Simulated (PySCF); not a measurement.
# TaBr5 (-2): ligand-field states, part 2 of 2

PySCF 2.14.0. Atoms count from 0.

## Step 5: Ligand-field states: state-averaged CASSCF (apical angle at 105°) in water

What the job is given:

```
{"job": {"kind": "lf", "basis": {"metal": "x2c-TZVPall", "ligand": "x2c-SVPall"}, "nevpt": true, "solvent": "water", "reuse": true}, "charge": -2, "metal": "Ta", "open_shell": "d2"}
Ta     0.000000     0.000000     0.000000
Br     0.000000     0.000000     2.520000
Br     2.434133     0.000000    -0.652224
Br    -2.434133     0.000000    -0.652224
Br     0.000000     2.434133    -0.652224
Br    -0.000000    -2.434133    -0.652224
```

With the program's defaults for keys left out, this is: state-averaged CASSCF of the metal d shell, SC-NEVPT2 on the averaged canonical orbitals, state-interaction spin-orbit coupling.

What it wrote:

```text
basis functions 241, electrons 250, active (2e, 5o)
start from the orbitals of the previous structure
stage 1: DIIS on the effective Fock matrix, level shift 0.30
cycle   1  E = -28616.7769699863  dE = -2.862e+04  max|g| = 1.324e+02
cycle   2  E = -28621.9521046259  dE = -5.175e+00  max|g| = 5.877e-01
cycle   3  E = -28622.2686073153  dE = -3.165e-01  max|g| = 2.177e-01
cycle   4  E = -28622.3152052940  dE = -4.660e-02  max|g| = 7.731e-02
cycle   5  E = -28622.3275808793  dE = -1.238e-02  max|g| = 4.844e-02
cycle   6  E = -28622.3305500756  dE = -2.969e-03  max|g| = 2.807e-02
cycle   7  E = -28622.3315247089  dE = -9.746e-04  max|g| = 1.635e-02
cycle   8  E = -28622.3318596040  dE = -3.349e-04  max|g| = 8.228e-03
cycle   9  E = -28622.3319605364  dE = -1.009e-04  max|g| = 4.271e-03
cycle  10  E = -28622.3319914806  dE = -3.094e-05  max|g| = 2.411e-03
cycle  11  E = -28622.3320005275  dE = -9.047e-06  max|g| = 1.357e-03
cycle  12  E = -28622.3320034075  dE = -2.880e-06  max|g| = 7.729e-04
cycle  13  E = -28622.3320042069  dE = -7.994e-07  max|g| = 4.464e-04
cycle  14  E = -28622.3320044545  dE = -2.476e-07  max|g| = 2.511e-04
cycle  15  E = -28622.3320045276  dE = -7.305e-08  max|g| = 1.432e-04
cycle  16  E = -28622.3320045506  dE = -2.308e-08  max|g| = 8.218e-05
cycle  17  E = -28622.3320045582  dE = -7.545e-09  max|g| = 4.694e-05
cycle  18  E = -28622.3320045606  dE = -2.379e-09  max|g| = 2.630e-05
cycle  19  E = -28622.3320045612  dE = -6.694e-10  max|g| = 1.518e-05
cycle  20  E = -28622.3320045614  dE = -2.219e-10  max|g| = 8.773e-06
converged average energy = -28622.3320045614

 mult deg   label        CASSCF/cm-1   NEVPT2/cm-1
   3   2   3E                  0.0           0.0
   3   1   3A2              1706.8        1873.3
   3   1   3B2              4010.4        3787.1
   1   1   1A1              7803.3        6191.7
   1   2   1E               8284.1        6714.9
   1   1   1B2              8199.6        6902.2
   1   1   1B1              9839.6        8637.3
   3   2   3E               9724.5        8838.1
   1   1   1B2             12000.1       10447.9
   1   2   1E              15367.7       13575.1
   1   1   1A1             17387.0       14619.1
   1   1   1A1             28149.4       23227.7
   3   2   3E              24417.0       25089.5
   3   1   3A2             27431.8       26876.5
   3   1   3B1             27329.4       28412.7
   1   1   1A2             30950.1       30411.5
   1   2   1E              31128.6       30684.8
   1   1   1B1             33595.8       33277.8
   1   1   1A1             57285.4       56075.6

spin-orbit levels / cm-1
      0.00  x1  3E 0.86 3B2 0.10
    558.09  x1  3E 0.92 1B2 0.05
    698.99  x2  3E 0.68 3A2 0.18 3B2 0.09
    885.48  x1  3E 0.52 3A2 0.38 1A1 0.06
   3058.11  x1  3E 0.98
   4333.60  x2  3A2 0.77 3E 0.16 3B2 0.05
   4899.43  x1  3A2 0.50 3E 0.42 1A1 0.04
   5951.59  x2  3B2 0.74 3E 0.16 1E 0.08
   6406.09  x1  3B2 0.86 3E 0.09 3E 0.04
   7697.16  x1  1B2 0.64 3E 0.28 3E 0.07
   8639.44  x1  1A1 0.91 3A2 0.05
   9336.11  x2  1E 0.85 3B2 0.09 3E 0.03
  10145.23  x1  1B1 0.65 3E 0.33
  10264.63  x1  3E 0.89 3A2 0.06 1A1 0.03
  10412.89  x1  3E 0.99
  11019.91  x2  3E 0.89 1E 0.06
  12554.88  x1  1B2 0.99
  12889.34  x1  3E 0.63 1B1 0.31 3E 0.03
  13506.40  x1  3E 0.69 1B2 0.30
  16225.31  x2  1E 0.92 3E 0.05
  17153.65  x1  1A1 0.95
  25762.30  x1  1A1 0.81 3E 0.11 3E 0.04
  26327.75  x1  3E 0.89 3B1 0.10
  26547.74  x1  3E 0.95 1B1 0.04
  26707.07  x2  3E 0.80 3A2 0.10 3B1 0.07
  27495.05  x1  3E 0.54 3A2 0.28 1A1 0.15
  27774.89  x1  3E 0.93 1A2 0.07
  28964.07  x2  3A2 0.76 1E 0.12 3B1 0.09
  30160.71  x1  3A2 0.65 3E 0.33
  31100.00  x2  3B1 0.72 3E 0.15 3A2 0.09
```

Run time: 68 s. Hardware: 1 thread of Arm Neoverse V1, shared host; peak memory 0.83 GiB.

Warnings kept with the result: strongly covalent, metal-shell active space is small for this complex.

From this job:

```csv
quantity,value
spin-orbit constant ζ,1680 cm⁻¹
```

Powder susceptibility:

```csv
T (K),χT (cm³ K/mol),μ(eff)
2,0.001,0.07
20,0.007,0.24
100,0.035,0.53
300,0.122,0.99
```

## Step 6: Ligand-field states: state-averaged CASSCF (apical angle at 110°) in water

What the job is given:

```
{"job": {"kind": "lf", "basis": {"metal": "x2c-TZVPall", "ligand": "x2c-SVPall"}, "nevpt": true, "solvent": "water", "reuse": true}, "charge": -2, "metal": "Ta", "open_shell": "d2"}
Ta     0.000000     0.000000     0.000000
Br     0.000000     0.000000     2.520000
Br     2.368025     0.000000    -0.861891
Br    -2.368025     0.000000    -0.861891
Br     0.000000     2.368025    -0.861891
Br    -0.000000    -2.368025    -0.861891
```

With the program's defaults for keys left out, this is: state-averaged CASSCF of the metal d shell, SC-NEVPT2 on the averaged canonical orbitals, state-interaction spin-orbit coupling.

What it wrote:

```text
basis functions 241, electrons 250, active (2e, 5o)
start from the orbitals of the previous structure
stage 1: DIIS on the effective Fock matrix, level shift 0.30
cycle   1  E = -28620.3228620735  dE = -2.862e+04  max|g| = 9.107e+01
cycle   2  E = -28622.1949208518  dE = -1.872e+00  max|g| = 4.228e-01
cycle   3  E = -28622.3030409856  dE = -1.081e-01  max|g| = 1.538e-01
cycle   4  E = -28622.3183633393  dE = -1.532e-02  max|g| = 4.322e-02
cycle   5  E = -28622.3214911085  dE = -3.128e-03  max|g| = 2.289e-02
cycle   6  E = -28622.3222718578  dE = -7.807e-04  max|g| = 1.336e-02
cycle   7  E = -28622.3225232855  dE = -2.514e-04  max|g| = 8.003e-03
cycle   8  E = -28622.3226137347  dE = -9.045e-05  max|g| = 4.000e-03
cycle   9  E = -28622.3226412565  dE = -2.752e-05  max|g| = 1.931e-03
cycle  10  E = -28622.3226500429  dE = -8.786e-06  max|g| = 1.106e-03
cycle  11  E = -28622.3226527126  dE = -2.670e-06  max|g| = 6.674e-04
cycle  12  E = -28622.3226535519  dE = -8.393e-07  max|g| = 3.852e-04
cycle  13  E = -28622.3226537902  dE = -2.383e-07  max|g| = 2.183e-04
cycle  14  E = -28622.3226538587  dE = -6.844e-08  max|g| = 1.225e-04
cycle  15  E = -28622.3226538781  dE = -1.940e-08  max|g| = 7.022e-05
cycle  16  E = -28622.3226538848  dE = -6.701e-09  max|g| = 4.000e-05
cycle  17  E = -28622.3226538870  dE = -2.237e-09  max|g| = 2.284e-05
cycle  18  E = -28622.3226538877  dE = -7.240e-10  max|g| = 1.307e-05
cycle  19  E = -28622.3226538880  dE = -2.328e-10  max|g| = 7.611e-06
converged average energy = -28622.3226538880

 mult deg   label        CASSCF/cm-1   NEVPT2/cm-1
   3   2   3E                  0.0           0.0
   3   1   3B2              3180.6        3211.0
   3   1   3A2              3285.1        3478.9
   1   1   1A1              6614.6        4864.7
   1   2   1E               8066.4        6531.5
   1   1   1B2              9703.0        8192.7
   3   2   3E              10427.1        9849.1
   1   1   1B1             11494.0       10212.2
   1   1   1B2             12297.9       10902.9
   1   2   1E              15899.6       14438.6
   1   1   1A1             17759.5       15516.7
   1   1   1A1             26906.9       23082.9
   3   2   3E              23151.4       23772.4
   3   1   3A2             24476.6       23858.6
   3   1   3B1             25229.5       26588.1
   1   1   1A2             27927.4       27386.3
   1   2   1E              29958.5       29417.0
   1   1   1B1             32384.4       32122.3
   1   1   1A1             53277.0       51867.7

spin-orbit levels / cm-1
      0.00  x1  3E 0.86 3B2 0.12
    584.60  x1  3E 0.94 1B2 0.04
    909.84  x2  3E 0.73 3B2 0.12 3A2 0.09
   1381.73  x1  3E 0.63 3A2 0.23 1A1 0.10
   3188.73  x1  3E 0.99
   5485.41  x2  3B2 0.72 3A2 0.20 3E 0.05
   5710.92  x2  3A2 0.63 3E 0.21 1E 0.07
   5907.41  x1  3A2 0.58 3E 0.31 3E 0.05
   5948.21  x1  3B2 0.86 3E 0.11
   7583.85  x1  1A1 0.86 3A2 0.09 3E 0.04
   8986.70  x1  1B2 0.63 3E 0.30 3E 0.05
   9265.28  x2  1E 0.84 3B2 0.08 3A2 0.05
  11326.83  x1  3E 0.88 3A2 0.08 1A1 0.03
  11430.86  x1  3E 0.99
  11559.52  x1  1B1 0.57 3E 0.41
  12052.19  x2  3E 0.90 1E 0.07
  12912.00  x1  1B2 0.89 1B2 0.05 3E 0.05
  14056.83  x1  3E 0.55 1B1 0.39
  14691.03  x1  3E 0.63 1B2 0.27 1B2 0.09
  17110.63  x2  1E 0.92 3E 0.05
  18047.71  x1  1A1 0.94
  24922.09  x1  3A2 0.41 3E 0.32 1A1 0.22
  25080.16  x1  3E 0.88 3B1 0.11
  25111.38  x2  3E 0.56 3A2 0.39 3B1 0.04
  25329.12  x1  3E 0.94 1B1 0.04
  26200.86  x1  1A1 0.70 3A2 0.24
  26379.15  x1  3E 0.87 1A2 0.13
  26490.91  x2  3A2 0.55 3E 0.24 3B1 0.10
  28032.76  x1  3E 0.63 3A2 0.32 1A1 0.04
  29370.40  x2  3B1 0.76 3E 0.16 1E 0.03
```

Wall time 67 s (1 thread of Arm Neoverse V1, shared host); peak memory 0.83 GiB.

Warnings kept with the result: strongly covalent, metal-shell active space is small for this complex.

From this job:

```csv
quantity,value
spin-orbit constant ζ,1668 cm⁻¹
```

Powder susceptibility:

```csv
T (K),χT (cm³ K/mol),μ(eff)
2,0.001,0.07
20,0.007,0.23
100,0.033,0.52
300,0.116,0.96
```

## Step 7: The runs side by side

From the NEVPT2 states (cm⁻¹; the spread is that of the fitted one-electron ligand-field levels):

```csv
step,setting,ground state,next state,orbital spread,Racah B,ζ,"μ(eff), 300 K"
2,as given,3E,3A2 at 478,25152,455,1688,0.95
3,apical angle at 90,3A2,3E at 1418,28340,445,1705,0.95
4,apical angle at 95,3A2,3E at 640,27085,450,1696,0.92
5,apical angle at 105,3E,3A2 at 1873,24047,460,1680,0.99
6,apical angle at 110,3E,3B2 at 3211,22705,460,1668,0.96
```

## Step 8: Results

This closing draws on all 2 parts.

| quantity | value |
| --- | --- |
| spin-orbit constant ζ (step 2, state-averaged CASSCF in water) | 1688 cm⁻¹ |
| ground multiplicity, μ(eff) at 300 K (step 2, 5 donors at 2.52 Å) | 3, 0.95 μB |
| ground multiplicity, μ(eff) at 300 K (step 3, 5 donors at 2.52 Å) | 3, 0.95 μB |
| ground multiplicity, μ(eff) at 300 K (step 4, 5 donors at 2.52 Å) | 3, 0.92 μB |
| ground multiplicity, μ(eff) at 300 K (step 5, 5 donors at 2.52 Å) | 3, 0.99 μB |
| ground multiplicity, μ(eff) at 300 K (step 6, 5 donors at 2.52 Å) | 3, 0.96 μB |

In words: In step 2, χT goes from 0.00 at 2 K to 0.11 cm³ K/mol at 300 K, as higher levels fill or mix in. The spread of the ligand-field levels runs from 22705 cm⁻¹ (apical angle at 110) to 28340 cm⁻¹ (apical angle at 90); μ(eff) at 300 K: 0.92 to 0.99 μB. The bonding is strongly covalent, and an active space of the metal's shell alone is small for it, so these values are rough.
